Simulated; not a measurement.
What does this script print? It uses an electronic-structure code through its Python package.

`run_bde.py`
```python
'''Cost of removing each kind of hydrogen from CH5AlClFSi, fragments frozen.'''

from dataclasses import dataclass

import dft as az


@dataclass(frozen=True)
class RunConfig:
    basis_set: str = 'def2-SVP'
    xc: str = 'pbe0'


opts = RunConfig()


def single_point(molecule, charge=0, unpaired=0):
    calc = molecule.calculation().basis(gaussian=opts.basis_set).functional(opts.xc).accuracy('medium')
    if charge:
        calc = calc.charge(charge)
    if unpaired:
        calc = calc.spin('collinear', total=unpaired)
    return calc.run().report['free_energy_ev']

GEOMETRY = '''
F    -2.02970    0.23140    0.60870
C    -1.33030    0.63780   -0.50450
Si    0.07430   -0.53740   -0.71310
Al    1.56280   -0.41070    1.20690
Cl    2.41450    1.49650    1.76360
H    -1.96110    0.61940   -1.41420
H    -0.91360    1.67340   -0.35970
H    -0.36300   -1.89230   -0.86420
H     0.89200   -0.14660   -1.84490
H     1.73720   -1.72260    2.12440
'''

def without(molecule, index):
    rest = az.Crystal.molecule()
    for i, site in enumerate(molecule.cartesian_sites):
        if i != index:
            rest = rest.atom(site.symbol, site.position_ang)
    return rest


def main() -> None:
    system = az.Crystal.molecule()
    for line in GEOMETRY.strip().splitlines():
        symbol, *xyz = line.split()
        system = system.atom(symbol, [float(v) for v in xyz])

    whole = single_point(system, 0)
    hydrogen = single_point(az.Crystal.molecule().atom('H', (0, 0, 0)), 0, 1)
    print(f'E(molecule) = {whole:.5f} eV, E(H) = {hydrogen:.5f} eV')
    for index in [6, 8, 9]:
        radical = single_point(without(system, index), 0, 1)
        print(f'H{index}: homolysis {(radical + hydrogen - whole):.3f} eV')
        anion = single_point(without(system, index), -1)
        print(f'H{index}: loss of a proton {(anion - whole):.3f} eV')


if __name__ == '__main__':
    main()
```

```console
$ python run_bde.py
E(molecule) = -30807.72709 eV, E(H) = -13.61361 eV
H6: homolysis 4.566 eV
H6: loss of a proton 17.581 eV
H8: homolysis 3.700 eV
H8: loss of a proton 15.921 eV
H9: homolysis 3.432 eV
H9: loss of a proton 16.249 eV
```

The settings weren't tested for convergence. The geometry is a force-field or estimated start, not a minimum of this method, and the basis set is short of its limit. All parts are taken at fixed geometry, without zero-point energy. Anions want diffuse functions, which this basis lacks. Hardware and time: 42 s on 1 thread of Arm Neoverse V2, on a shared host, peak memory 0.36 GiB.

(Lines on the test bed's own set-up are left out of the output.)
